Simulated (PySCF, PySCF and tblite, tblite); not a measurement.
# C₇H₁₅B: conformers and averaged spectra, part 3 of 4

PySCF and tblite. Atoms count from 0. Earlier steps stand in the parts before.

## 13. Couplings, conformer 1: B3LYP/pcSseg-1+pcJ-1

What the job is given:

```
{"job": {"xc": "B3LYP", "basis": {"default": "pcSseg-1", "H": "pcJ-1", "B": "pcJ-1"}, "nuclei": ["H", "F", "P", "Si", "B"], "kind": "j"}, "charge": 0, "multiplicity": 1}
C      2.860152    -1.100601     0.462706
C      2.025493     0.068423    -0.043927
B      0.455947    -0.071529    -0.068707
C     -0.436826     1.218556    -0.225242
C     -1.862642     0.975600    -0.722069
C     -2.501348    -0.241297    -0.059930
C     -1.719229    -1.521390    -0.336339
C     -0.274484    -1.446123     0.160945
H      2.630879    -1.332662     1.515109
H      3.941250    -0.900055     0.402202
H      2.667194    -2.017963    -0.115137
H      2.295011     1.004425     0.479797
H      2.282803     0.289820    -1.101701
H     -0.474151     1.609451     0.815455
H      0.072900     2.015000    -0.794233
H     -1.844615     0.811691    -1.814733
H     -2.493229     1.866601    -0.564165
H     -3.541695    -0.355784    -0.406259
H     -2.559319    -0.074983     1.032229
H     -2.242769    -2.386742     0.103557
H     -1.714600    -1.698653    -1.426919
H     -0.255962    -1.533584     1.270581
H      0.323598    -2.307511    -0.180355
```

Output:

```text
coarse grid: 17992 points
cycle   1  E = -300.4752535628  dE =  5.543e-01  |g| = 6.237e-01  |ddm| = 3.602e+00
cycle   2  E = -300.4124742733  dE =  6.278e-02  |g| = 7.945e-01  |ddm| = 1.334e+00
cycle   3  E = -300.5822124354  dE = -1.697e-01  |g| = 5.725e-02  |ddm| = 8.281e-01
cycle   4  E = -300.5828375560  dE = -6.251e-04  |g| = 2.390e-02  |ddm| = 8.599e-02
cycle   5  E = -300.5829601980  dE = -1.226e-04  |g| = 8.721e-03  |ddm| = 2.746e-02
cycle   6  E = -300.5829793993  dE = -1.920e-05  |g| = 1.063e-03  |ddm| = 8.282e-03
cycle   7  E = -300.5829796836  dE = -2.843e-07  |g| = 2.549e-04  |ddm| = 1.200e-03
final grid: 170248 points
cycle   8  E = -300.6453792458  dE = -7.585e-05  |g| = 7.266e-03  |ddm| = 3.462e-02
cycle   9  E = -300.6453717208  dE =  7.525e-06  |g| = 8.920e-03  |ddm| = 1.259e-02
cycle  10  E = -300.6453919901  dE = -2.027e-05  |g| = 5.693e-04  |ddm| = 7.740e-03
cycle  11  E = -300.6453920515  dE = -6.139e-08  |g| = 2.719e-04  |ddm| = 8.779e-04
cycle  12  E = -300.6453920697  dE = -1.815e-08  |g| = 5.144e-05  |ddm| = 2.790e-04
cycle  13  E = -300.6453920703  dE = -6.161e-10  |g| = 1.404e-05  |ddm| = 5.585e-05
converged SCF energy = -300.6453920703

Indirect spin-spin couplings (Hz)
  i      j    bonds     total        FC       PSO       DSO        SD
  2 B    8 H    3      2.057     2.175    -0.157     0.057    -0.019
  2 B    9 H    3      9.922    10.004     0.334    -0.436     0.020
  2 B   10 H    3      1.778     2.001    -0.266     0.061    -0.019
  2 B   11 H    2     -5.306    -4.972    -0.388    -0.034     0.088
  2 B   12 H    2     -5.540    -5.709    -0.167     0.098     0.238
  2 B   13 H    2     -5.866    -6.154    -0.130     0.158     0.260
  2 B   14 H    2     -4.486    -4.117    -0.365    -0.083     0.079
  2 B   15 H    3      0.822     0.887    -0.069     0.023    -0.020
  2 B   16 H    3      7.130     7.210     0.341    -0.438     0.017
  2 B   17 H    4     -0.419    -0.259     0.261    -0.404    -0.017
  2 B   18 H    4     -0.359    -0.198    -0.192     0.059    -0.028
  2 B   19 H    3      6.881     6.958     0.338    -0.434     0.018
  2 B   20 H    3      0.695     0.762    -0.060     0.012    -0.018
  2 B   21 H    2     -5.945    -6.262    -0.143     0.182     0.278
  2 B   22 H    2     -4.400    -4.043    -0.375    -0.063     0.082
  8 H    9 H    2    -13.965   -13.817     2.374    -2.522         -
  8 H   10 H    2    -14.755   -14.638     2.230    -2.347         -
  8 H   11 H    3      3.023     3.192     0.493    -0.662         -
  8 H   12 H    3     17.290    17.693     2.321    -2.724         -
  8 H   13 H    5      0.216     0.231    -0.002    -0.013         -
  9 H   10 H    2    -14.223   -14.078     2.356    -2.501         -
  9 H   11 H    3      4.249     4.396     0.336    -0.483         -
  9 H   12 H    3      5.027     5.192     0.387    -0.551         -
  9 H   22 H    5     -0.172    -0.065     0.673    -0.780         -
 10 H   11 H    3     16.709    17.108     2.322    -2.721         -
 10 H   12 H    3      3.811     3.943     0.356    -0.488         -
 11 H   12 H    2    -21.550   -21.638     1.743    -1.656         -
 11 H   13 H    4      1.676     1.552    -0.815     0.939         -
 11 H   14 H    4      0.741     0.609    -0.860     0.992         -
 11 H   21 H    4      2.407     2.493     0.418    -0.504         -
 11 H   22 H    4      0.240     0.432     1.100    -1.293         -
 12 H   13 H    4      5.213     5.330     0.823    -0.940         -
 12 H   14 H    4      0.888     0.754    -0.853     0.987         -
 12 H   15 H    5      0.163     0.155    -0.137     0.145         -
 12 H   16 H    5     -0.165    -0.068     0.671    -0.768         -
 12 H   21 H    4      3.200     3.373     1.151    -1.324         -
 12 H   22 H    4      0.344     0.398     0.130    -0.184         -
 13 H   14 H    2    -20.194   -20.297     1.718    -1.615         -
 13 H   15 H    3     15.091    15.462     2.164    -2.535         -
 13 H   16 H    3      8.487     8.547    -0.039    -0.022         -
 13 H   17 H    4     -0.504    -0.290     1.157    -1.371         -
 13 H   18 H    4     -0.160    -0.309    -1.111     1.260         -
 13 H   19 H    5     -0.206    -0.025     0.938    -1.120         -
 13 H   20 H    5     -0.166     0.054     1.149    -1.369         -
 13 H   21 H    4      5.680     5.636    -0.399     0.444         -
 13 H   22 H    4     -0.237    -0.050     1.205    -1.392         -
 14 H   15 H    3      4.792     4.852     0.014    -0.074         -
 14 H   16 H    3      1.815     1.956     0.394    -0.535         -
 14 H   17 H    4      2.035     2.248     1.414    -1.627         -
 14 H   18 H    4     -0.436    -0.225     1.253    -1.464         -
 14 H   19 H    5      0.432     0.661     1.339    -1.569         -
 14 H   21 H    4     -0.315    -0.129     1.205    -1.391         -
 14 H   22 H    4      2.869     3.054     1.103    -1.288         -
 15 H   16 H    2    -14.907   -14.896     1.849    -1.860         -
 15 H   17 H    3      3.373     3.455     0.207    -0.290         -
 15 H   18 H    3     14.314    14.714     2.249    -2.649         -
 15 H   19 H    4     -0.409    -0.192     1.174    -1.390         -
 15 H   20 H    4     -0.156    -0.363    -1.384     1.590         -
 15 H   21 H    5     -0.192     0.024     1.137    -1.353         -
 16 H   17 H    3      3.968     4.048     0.100    -0.179         -
 16 H   18 H    3      3.252     3.345     0.227    -0.320         -
 16 H   19 H    4      1.330     1.540     1.434    -1.644         -
 16 H   20 H    4     -0.414    -0.198     1.165    -1.380         -
 16 H   21 H    5     -0.216    -0.035     0.957    -1.139         -
 16 H   22 H    5      0.509     0.736     1.322    -1.548         -
 17 H   18 H    2    -15.037   -15.033     1.843    -1.847         -
 17 H   19 H    3      3.804     3.883     0.108    -0.187         -
 17 H   20 H    3      3.575     3.652     0.180    -0.257         -
 17 H   21 H    4     -0.572    -0.360     1.153    -1.365         -
 17 H   22 H    4      1.978     2.184     1.386    -1.593         -
 18 H   19 H    3      3.395     3.486     0.208    -0.298         -
 18 H   20 H    3     14.445    14.844     2.245    -2.644         -
 18 H   21 H    4     -0.170    -0.307    -1.044     1.180         -
 18 H   22 H    4     -0.483    -0.276     1.241    -1.448         -
 19 H   20 H    2    -15.019   -15.011     1.839    -1.847         -
 19 H   21 H    3      8.848     8.899    -0.085     0.034         -
 19 H   22 H    3      1.663     1.795     0.374    -0.506         -
 20 H   21 H    3     14.644    15.008     2.129    -2.493         -
 20 H   22 H    3      5.118     5.157    -0.075     0.036         -
 21 H   22 H    2    -20.715   -20.848     1.600    -1.467         -
```

It took 1.7 min on 1 thread of Intel Xeon, shared host; peak memory 1.4 GiB.

Key values: HOMO -7.44 eV, LUMO -0.42 eV; dipole 0.09 D.

## 14. Couplings, conformer 2: B3LYP/pcSseg-1+pcJ-1

What the job is given:

```
{"job": {"xc": "B3LYP", "basis": {"default": "pcSseg-1", "H": "pcJ-1", "B": "pcJ-1"}, "nuclei": ["H", "F", "P", "Si", "B"], "kind": "j"}, "charge": 0, "multiplicity": 1}
C     -2.661335    -0.460234     1.140849
C     -2.123676    -0.202057    -0.275244
B     -0.549834    -0.199901    -0.191012
C      0.273863    -1.523423    -0.403285
C      1.678458    -1.530668     0.202958
C      2.401013    -0.201698     0.003251
C      1.650453     0.963419     0.641729
C      0.244210     1.133826     0.063335
H     -2.336145     0.320017     1.847884
H     -2.310551    -1.426363     1.538435
H     -3.762130    -0.480102     1.162668
H     -2.496682    -0.990588    -0.950917
H     -2.517741     0.761818    -0.640238
H     -0.303281    -2.423550    -0.130427
H      0.348162    -1.577296    -1.512222
H      2.283520    -2.355736    -0.208635
H      1.602999    -1.728430     1.287450
H      2.521618    -0.009827    -1.079527
H      3.421052    -0.263024     0.416672
H      1.574359     0.777404     1.728222
H      2.235875     1.892335     0.538788
H     -0.351019     1.875046     0.623802
H      0.314121     1.563529    -0.960693
```

Output:

```text
coarse grid: 17992 points
cycle   1  E = -300.4755405838  dE =  5.485e-01  |g| = 6.198e-01  |ddm| = 3.619e+00
cycle   2  E = -300.4105632239  dE =  6.498e-02  |g| = 7.973e-01  |ddm| = 1.318e+00
cycle   3  E = -300.5810865177  dE = -1.705e-01  |g| = 5.799e-02  |ddm| = 8.166e-01
cycle   4  E = -300.5817468347  dE = -6.603e-04  |g| = 2.223e-02  |ddm| = 8.456e-02
cycle   5  E = -300.5818497364  dE = -1.029e-04  |g| = 8.639e-03  |ddm| = 2.548e-02
cycle   6  E = -300.5818682481  dE = -1.851e-05  |g| = 1.220e-03  |ddm| = 8.049e-03
cycle   7  E = -300.5818686339  dE = -3.857e-07  |g| = 2.433e-04  |ddm| = 1.433e-03
final grid: 170248 points
cycle   8  E = -300.6444569017  dE = -7.384e-05  |g| = 7.526e-03  |ddm| = 3.822e-02
cycle   9  E = -300.6444484954  dE =  8.406e-06  |g| = 9.332e-03  |ddm| = 1.310e-02
cycle  10  E = -300.6444706778  dE = -2.218e-05  |g| = 5.868e-04  |ddm| = 7.957e-03
cycle  11  E = -300.6444707460  dE = -6.815e-08  |g| = 2.612e-04  |ddm| = 8.891e-04
cycle  12  E = -300.6444707628  dE = -1.683e-08  |g| = 4.961e-05  |ddm| = 2.759e-04
cycle  13  E = -300.6444707633  dE = -5.525e-10  |g| = 1.597e-05  |ddm| = 5.714e-05
converged SCF energy = -300.6444707633

Indirect spin-spin couplings (Hz)
  i      j    bonds     total        FC       PSO       DSO        SD
  2 B    8 H    3      2.224     2.140    -0.141     0.204     0.022
  2 B    9 H    3      2.262     2.177    -0.145     0.208     0.022
  2 B   10 H    3      9.458     9.439     0.445    -0.443     0.016
  2 B   11 H    2     -5.239    -4.907    -0.333    -0.082     0.083
  2 B   12 H    2     -5.181    -4.847    -0.332    -0.085     0.082
  2 B   13 H    2     -4.355    -3.981    -0.390    -0.062     0.079
  2 B   14 H    2     -5.842    -6.150    -0.135     0.169     0.274
  2 B   15 H    3      6.953     7.033     0.335    -0.433     0.018
  2 B   16 H    3      0.728     0.792    -0.069     0.024    -0.019
  2 B   17 H    4     -0.377    -0.212    -0.202     0.066    -0.028
  2 B   18 H    4     -0.388    -0.226     0.256    -0.401    -0.017
  2 B   19 H    3      0.731     0.794    -0.069     0.024    -0.019
  2 B   20 H    3      6.939     7.019     0.335    -0.433     0.018
  2 B   21 H    2     -4.332    -3.957    -0.390    -0.063     0.078
  2 B   22 H    2     -5.830    -6.138    -0.134     0.168     0.275
  8 H    9 H    2    -14.033   -13.886     2.199    -2.346         -
  8 H   10 H    2    -14.589   -14.425     2.319    -2.484         -
  8 H   11 H    3     17.914    18.308     2.323    -2.718         -
  8 H   12 H    3      3.718     3.839     0.357    -0.478         -
  8 H   14 H    5     -0.311    -0.168     0.927    -1.070         -
  8 H   21 H    5      0.243    -0.014    -1.492     1.749         -
  9 H   10 H    2    -14.592   -14.427     2.318    -2.483         -
  9 H   11 H    3      3.653     3.774     0.360    -0.481         -
  9 H   12 H    3     17.910    18.304     2.323    -2.718         -
  9 H   13 H    5      0.247    -0.012    -1.505     1.765         -
  9 H   14 H    5      0.159     0.239     0.498    -0.578         -
  9 H   22 H    5     -0.312    -0.169     0.926    -1.069         -
 10 H   11 H    3      6.330     6.482     0.351    -0.503         -
 10 H   12 H    3      6.205     6.358     0.359    -0.512         -
 10 H   13 H    5     -0.225    -0.136     0.415    -0.504         -
 10 H   14 H    5      0.918     1.050     0.837    -0.969         -
 10 H   21 H    5     -0.227    -0.138     0.421    -0.510         -
 10 H   22 H    5      0.914     1.046     0.839    -0.971         -
 11 H   12 H    2    -10.780   -10.760     2.110    -2.130         -
 11 H   13 H    4      0.358     0.218    -0.975     1.115         -
 11 H   14 H    4      0.413     0.319    -0.622     0.717         -
 11 H   18 H    6     -0.159    -0.026     0.841    -0.975         -
 11 H   20 H    5      0.172     0.315     0.932    -1.074         -
 11 H   21 H    4      0.360     0.532     1.104    -1.276         -
 11 H   22 H    4      0.626     0.720     0.575    -0.670         -
 12 H   13 H    4      0.348     0.520     1.105    -1.277         -
 12 H   14 H    4      0.606     0.701     0.578    -0.673         -
 12 H   15 H    5      0.177     0.320     0.932    -1.074         -
 12 H   18 H    6     -0.159    -0.025     0.841    -0.975         -
 12 H   21 H    4      0.350     0.209    -0.977     1.117         -
 12 H   22 H    4      0.399     0.306    -0.617     0.711         -
 13 H   14 H    2    -20.462   -20.576     1.685    -1.571         -
 13 H   15 H    3      1.648     1.787     0.397    -0.536         -
 13 H   16 H    3      4.980     5.026    -0.044    -0.002         -
 13 H   17 H    4     -0.451    -0.243     1.251    -1.458         -
 13 H   18 H    4      2.035     2.244     1.401    -1.610         -
 13 H   20 H    5      0.474     0.702     1.332    -1.560         -
 13 H   21 H    4      2.865     3.054     1.111    -1.300         -
 13 H   22 H    4     -0.230    -0.045     1.211    -1.397         -
 14 H   15 H    3      8.719     8.775    -0.048    -0.008         -
 14 H   16 H    3     14.791    15.157     2.149    -2.514         -
 14 H   17 H    4     -0.172    -0.311    -1.063     1.202         -
 14 H   18 H    4     -0.539    -0.325     1.161    -1.375         -
 14 H   19 H    5     -0.175     0.043     1.147    -1.365         -
 14 H   20 H    5     -0.213    -0.031     0.956    -1.138         -
 14 H   21 H    4     -0.235    -0.049     1.211    -1.397         -
 14 H   22 H    4      5.835     5.795    -0.370     0.411         -
 15 H   16 H    2    -14.998   -14.990     1.834    -1.842         -
 15 H   17 H    3      3.308     3.400     0.219    -0.312         -
 15 H   18 H    3      3.892     3.971     0.099    -0.177         -
 15 H   19 H    4     -0.413    -0.199     1.161    -1.376         -
 15 H   20 H    4      1.319     1.527     1.432    -1.641         -
 15 H   21 H    5      0.475     0.703     1.332    -1.560         -
 15 H   22 H    5     -0.213    -0.031     0.955    -1.137         -
 16 H   17 H    3     14.360    14.759     2.241    -2.639         -
 16 H   18 H    3      3.457     3.537     0.188    -0.268         -
 16 H   19 H    4     -0.155    -0.364    -1.401     1.610         -
 16 H   20 H    4     -0.413    -0.198     1.161    -1.376         -
 16 H   22 H    5     -0.174     0.044     1.147    -1.365         -
 17 H   18 H    2    -15.093   -15.089     1.841    -1.844         -
 17 H   19 H    3     14.348    14.746     2.240    -2.639         -
 17 H   20 H    3      3.301     3.394     0.219    -0.311         -
 17 H   21 H    4     -0.452    -0.244     1.250    -1.457         -
 17 H   22 H    4     -0.172    -0.312    -1.066     1.205         -
 18 H   19 H    3      3.449     3.529     0.189    -0.269         -
 18 H   20 H    3      3.901     3.979     0.099    -0.177         -
 18 H   21 H    4      2.030     2.238     1.401    -1.610         -
 18 H   22 H    4     -0.537    -0.323     1.161    -1.374         -
 19 H   20 H    2    -14.979   -14.971     1.836    -1.843         -
 19 H   21 H    3      4.962     5.008    -0.041    -0.005         -
 19 H   22 H    3     14.783    15.149     2.149    -2.514         -
 20 H   21 H    3      1.652     1.791     0.395    -0.534         -
 20 H   22 H    3      8.704     8.761    -0.049    -0.008         -
 21 H   22 H    2    -20.461   -20.575     1.685    -1.571         -
```

Wall time 1.8 min (1 thread of Intel Xeon, shared host); peak memory 1.5 GiB.

In short: HOMO -7.45 eV, LUMO -0.50 eV; dipole 0.11 D.

(Continued in part 4 of 4.)
